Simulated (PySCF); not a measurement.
# C6H7FO: runs on many settings, part 3 of 3

PySCF 2.14.0. Atoms count from 0. The steps go on from the part before.

### Step 6. Spin-spin couplings: revPBE/MINI

Job settings and geometry (Å):

```
{"job": {"kind": "j", "xc": "revPBE", "basis": "MINI"}, "charge": 0, "multiplicity": 1}
C     -0.637874    -1.379529    -0.514977
C     -0.133743    -0.027757    -0.030302
C     -1.235444     1.022050    -0.005060
C      0.737574    -0.074513     1.220989
C      1.838727     0.336739     0.581689
F      3.086674     0.564338     0.989004
C      1.172403     0.447649    -0.734893
O      1.469422     0.757892    -1.847434
H     -1.026110    -1.287792    -1.526363
H      0.167269    -2.110943    -0.519274
H     -1.434294    -1.740161     0.132802
H     -1.637419     1.160378    -1.005623
H     -0.847784     1.975434     0.347060
H     -2.041542     0.707327     0.654531
H      0.517728    -0.343122     2.235939
```

With the program's defaults for keys left out, this is: revPBE/MINI indirect spin-spin coupling, non-relativistic, gas phase.

Standard output:

```text
coarse grid: 13032 points
cycle   1  E = -404.4531366467  dE =  1.439e+00  |g| = 6.755e-01  |ddm| = 6.173e+00
cycle   2  E = -403.4301620493  dE =  1.023e+00  |g| = 2.088e+00  |ddm| = 3.831e+00
cycle   3  E = -404.5836884020  dE = -1.154e+00  |g| = 2.432e-01  |ddm| = 2.960e+00
cycle   4  E = -404.5923617268  dE = -8.673e-03  |g| = 1.863e-01  |ddm| = 6.466e-01
cycle   5  E = -404.6035715111  dE = -1.121e-02  |g| = 5.037e-02  |ddm| = 3.223e-01
cycle   6  E = -404.6044103372  dE = -8.388e-04  |g| = 9.010e-03  |ddm| = 8.324e-02
cycle   7  E = -404.6044313305  dE = -2.099e-05  |g| = 3.907e-03  |ddm| = 1.281e-02
cycle   8  E = -404.6044357562  dE = -4.426e-06  |g| = 7.456e-04  |ddm| = 4.738e-03
final grid: 127664 points
cycle   9  E = -404.6455887881  dE =  2.027e-05  |g| = 1.391e-02  |ddm| = 3.788e-02
cycle  10  E = -404.6451513699  dE =  4.374e-04  |g| = 3.977e-02  |ddm| = 7.713e-02
cycle  11  E = -404.6456398662  dE = -4.885e-04  |g| = 4.939e-03  |ddm| = 6.199e-02
cycle  12  E = -404.6456484880  dE = -8.622e-06  |g| = 6.155e-04  |ddm| = 8.624e-03
cycle  13  E = -404.6456485886  dE = -1.007e-07  |g| = 2.414e-04  |ddm| = 1.202e-03
cycle  14  E = -404.6456486099  dE = -2.127e-08  |g| = 6.058e-05  |ddm| = 5.349e-04
cycle  15  E = -404.6456486112  dE = -1.296e-09  |g| = 1.312e-05  |ddm| = 1.267e-04
cycle  16  E = -404.6456486113  dE = -6.446e-11  |g| = 2.139e-06  |ddm| = 2.437e-05
converged SCF energy = -404.6456486113

Indirect spin-spin couplings (Hz)
  i      j    bonds     total        FC       PSO       DSO        SD
  0 C    1 C    1     21.810    22.547    -1.008     0.271         -
  0 C    2 C    2      0.282     0.398    -0.125     0.009         -
  0 C    3 C    2     -1.144    -1.097    -0.072     0.025         -
  0 C    4 C    3      2.538     2.475     0.084    -0.021         -
  0 C    5 F    4      1.944     1.911     0.544    -0.222    -0.289
  0 C    6 C    2     -1.146    -1.176    -0.028     0.057         -
  0 C    7 O    3      0.092     0.002     0.078     0.012         -
  0 C    8 H    1     70.258    69.287     0.029     0.943         -
  0 C    9 H    1     70.700    69.711     0.038     0.951         -
  0 C   10 H    1     70.932    69.963     0.039     0.930         -
  0 C   11 H    3      0.595     0.585    -0.030     0.040         -
  0 C   12 H    3      4.146     4.505     0.046    -0.405         -
  0 C   13 H    3      0.814     0.805    -0.026     0.034         -
  0 C   14 H    3      0.154     0.267     0.007    -0.120         -
  1 C    2 C    1     21.783    22.518    -1.006     0.271         -
  1 C    3 C    1     24.535    25.366    -1.134     0.302         -
  1 C    4 C    2     12.965    12.592     0.259     0.114         -
  1 C    5 F    3     -4.476     2.765    -7.567    -0.278     0.604
  1 C    6 C    1     20.192    20.188    -0.355     0.359         -
  1 C    7 O    2      0.097    -0.138     0.220     0.015         -
  1 C    8 H    2     -2.717    -2.821    -0.001     0.105         -
  1 C    9 H    2     -2.806    -2.799    -0.095     0.088         -
  1 C   10 H    2     -3.104    -3.182    -0.006     0.084         -
  1 C   11 H    2     -2.712    -2.815    -0.001     0.104         -
  1 C   12 H    2     -2.809    -2.803    -0.095     0.089         -
  1 C   13 H    2     -3.106    -3.184    -0.006     0.085         -
  1 C   14 H    2      0.437     0.693    -0.071    -0.185         -
  2 C    3 C    2     -1.150    -1.103    -0.072     0.025         -
  2 C    4 C    3      2.532     2.468     0.084    -0.020         -
  2 C    5 F    4      1.963     1.919     0.548    -0.221    -0.283
  2 C    6 C    2     -1.150    -1.179    -0.028     0.058         -
  2 C    7 O    3      0.092     0.002     0.077     0.012         -
  2 C    8 H    3      0.595     0.585    -0.030     0.040         -
  2 C    9 H    3      4.148     4.507     0.046    -0.405         -
  2 C   10 H    3      0.817     0.808    -0.026     0.035         -
  2 C   11 H    1     70.299    69.328     0.028     0.943         -
  2 C   12 H    1     70.695    69.706     0.037     0.952         -
  2 C   13 H    1     70.938    69.969     0.039     0.930         -
  2 C   14 H    3      0.157     0.270     0.007    -0.119         -
  3 C    4 C    1     37.235    43.639    -6.734     0.330         -
  3 C    5 F    2    -18.850     4.047   -37.441    -0.184    14.729
  3 C    6 C    2      0.428     0.601    -0.275     0.102         -
  3 C    7 O    3      1.470    -0.943     2.353     0.060         -
  3 C    8 H    3      4.220     4.514     0.068    -0.362         -
  3 C    9 H    3      0.735     0.572    -0.003     0.165         -
  3 C   10 H    3      0.903     0.833     0.031     0.040         -
  3 C   11 H    3      4.214     4.509     0.068    -0.363         -
  3 C   12 H    3      0.731     0.567    -0.003     0.167         -
  3 C   13 H    3      0.913     0.841     0.030     0.041         -
  3 C   14 H    1     98.563    97.925    -0.579     1.217         -
  4 C    5 F    1   -420.737  -362.597   -50.764     1.303    -8.679
  4 C    6 C    1     22.455    23.697    -1.637     0.394         -
  4 C    7 O    2      0.373    -0.246     0.603     0.017         -
  4 C    8 H    4     -0.182     0.012     0.056    -0.251         -
  4 C    9 H    4      0.294     0.189    -0.022     0.127         -
  4 C   10 H    4      0.445     0.655     0.039    -0.250         -
  4 C   11 H    4     -0.178     0.017     0.057    -0.251         -
  4 C   12 H    4      0.299     0.191    -0.022     0.130         -
  4 C   13 H    4      0.440     0.650     0.039    -0.249         -
  4 C   14 H    2     -2.526    -1.287    -0.920    -0.319         -
  5 F    6 C    2     -0.119     1.587    -3.875    -0.005     2.174
  5 F    7 O    3     -7.862     0.303    -9.930     0.081     1.684
  5 F    8 H    5      0.394     0.563     0.975    -1.016    -0.129
  5 F    9 H    5      1.469     0.209     1.148    -0.364     0.475
  5 F   10 H    5      0.252     0.486     1.012    -0.964    -0.282
  5 F   11 H    5      0.400     0.570     0.977    -1.016    -0.129
  5 F   12 H    5      1.489     0.211     1.156    -0.359     0.482
  5 F   13 H    5      0.250     0.482     1.012    -0.963    -0.281
  5 F   14 H    3     -9.018    -2.267    -4.674    -0.710    -1.366
  6 C    7 O    1     43.420    29.930    13.660    -0.170         -
  6 C    8 H    3      1.319     1.184     0.002     0.132         -
  6 C    9 H    3      0.760     0.428     0.061     0.271         -
  6 C   10 H    3      4.825     4.965     0.144    -0.284         -
  6 C   11 H    3      1.311     1.177     0.003     0.131         -
  6 C   12 H    3      0.764     0.430     0.060     0.273         -
  6 C   13 H    3      4.827     4.967     0.144    -0.284         -
  6 C   14 H    3      9.137     9.724    -0.160    -0.427         -
  7 O   14 H    4      1.963     0.439     1.264     0.261         -
  8 H    9 H    2     -8.616    -7.395     0.575    -1.797         -
  8 H   10 H    2     -8.713    -7.423     0.602    -1.893         -
  8 H   11 H    4      0.775    -0.240    -0.336     1.351         -
  8 H   12 H    4     -1.226    -0.176     0.327    -1.378         -
  8 H   13 H    4     -0.426    -0.078     0.081    -0.429         -
  8 H   14 H    4     -1.344    -0.133     0.350    -1.560         -
  9 H   10 H    2     -8.511    -7.243     0.593    -1.861         -
  9 H   11 H    4     -1.227    -0.176     0.328    -1.379         -
  9 H   13 H    4     -1.267    -0.217     0.329    -1.379         -
  9 H   14 H    4     -0.312    -0.036     0.068    -0.344         -
 10 H   11 H    4     -0.420    -0.078     0.079    -0.422         -
 10 H   12 H    4     -1.267    -0.216     0.329    -1.380         -
 10 H   13 H    4      0.758    -0.212    -0.320     1.289         -
 10 H   14 H    4      0.164     0.014    -0.054     0.204         -
 11 H   12 H    2     -8.605    -7.380     0.575    -1.800         -
 11 H   13 H    2     -8.708    -7.416     0.603    -1.895         -
 11 H   14 H    4     -1.342    -0.132     0.350    -1.561         -
 12 H   13 H    2     -8.512    -7.245     0.592    -1.860         -
 12 H   14 H    4     -0.309    -0.036     0.068    -0.340         -
 13 H   14 H    4      0.169     0.014    -0.056     0.210         -
```

Run time: 13 s. Hardware: 1 thread of Arm Neoverse N1, shared host.

This basis has no tight s functions, so the Fermi-contact terms are rough.

Key values: J(C4,F5) -420.7 Hz, J(C3,H14) 98.6 Hz, J(C0,H8) 70.6 Hz (means over like pairs).

### Step 7. Side by side: electronic excitations

Excitations and ground-state properties, with basis size and wall time:

```
           run  lowest singlet (eV)  brightest (eV)      f  gap (eV)  α (Å³)  μ (D)  functions  time
WP04/6-31++G**                 3.89            5.63  0.105      4.77    9.73   4.10        186  52 s
PBE0/def2-SVPD                 3.85            3.85  0.000      5.76   10.55   3.87        222  48 s
```

### Step 8. Side by side: spin-spin couplings

Couplings (Hz), each a mean over the pairs like the one named, with basis size and wall time:

```
          run   C4–F5  C3–H14  C0–H8  C3–C4  C6–O7  C1–C3  C4–C6  functions  time
revPBE/STO-3G  -316.2   135.1  101.2   43.6   33.6   28.9   27.7         47  19 s
  revPBE/MINI  -420.7    98.6   70.6   37.2   43.4   24.5   22.5         47  13 s
```

### Step 9. Summary of results

What follows sums up all 3 parts.

```
                                                                        quantity                                            value
                                                 lowest singlet (WP04/6-31++G**)                      3.89 eV (319 nm), f = 0.000
                                        brightest single state of those computed                      state 2, 5.63 eV, f = 0.105
                                                                  lowest triplet                                          3.46 eV
                                           surface potential, least and greatest                               -1.63 V and 1.55 V
¹³C shifts against TMS (PBE0/pcSseg-1, acetone, means over atoms taken as alike)              202.3, 166.5, 157.7, 55.3, 24.4 ppm
 ¹H shifts against TMS (PBE0/pcSseg-1, acetone, means over atoms taken as alike)                                   8.21, 1.36 ppm
                               ¹⁹F shifts against CFCl3 (PBE0/pcSseg-1, acetone)                                       -107.4 ppm
                                 ¹⁷O shifts against H2O (PBE0/pcSseg-1, acetone)                                        546.9 ppm
                                   largest coupling of the table (revPBE/STO-3G)                         ¹J(C,F) C4–F5, -316.2 Hz
                                                     range of the lowest singlet                                  3.85 to 3.89 eV
                                         range of J(C4,F5), mean over like pairs                              -420.7 to -316.2 Hz
                                                   property runs in this session  5, of which 0 failed and 2 gave unsound results
```

**Reading.** Single values in the summary come from the first run of each kind that ended normally (WP04/6-31++G**; PBE0/pcSseg-1; revPBE/STO-3G), which need not be the best level. A minimal basis gives no usable values, so read them as a test of settings alone. The lowest singlet, at 3.89 eV, is HOMO→LUMO 0.99 and is dark; of the 12 states computed, the strongest absorption comes from state 2 at 5.63 eV. The lowest triplet lies 0.43 eV below the lowest singlet. By nearest atom (WP04/6-31++G**), the HOMO sits on O7 55 %; C1 14 % and the LUMO on C3, C6 about 27 % each; O7 20 %. At PBE0/pcSseg-1: The widest tensor belongs to O7: span 1040 ppm, with a paramagnetic part of -604 ppm. Of the pairs tabulated at revPBE/STO-3G, C4–F5 couples most strongly (-316.2 Hz; Fermi contact -277.1 Hz). Couplings across rotatable bonds belong to this one conformer; where others are populated, the observed values are averages. The lowest singlet runs from 3.85 eV (PBE0/def2-SVPD) to 3.89 eV (WP04/6-31++G**), while the orbital gap spans 4.77 to 5.76 eV. The lowest state need not be the same one in every run. The runs solved for a few states only, so the brightest column depends on that window. The coupling C4–F5, as a mean over pairs of its kind, runs from -420.7 Hz (revPBE/MINI) to -316.2 Hz (revPBE/STO-3G). Couplings from bases without tight functions are rough.
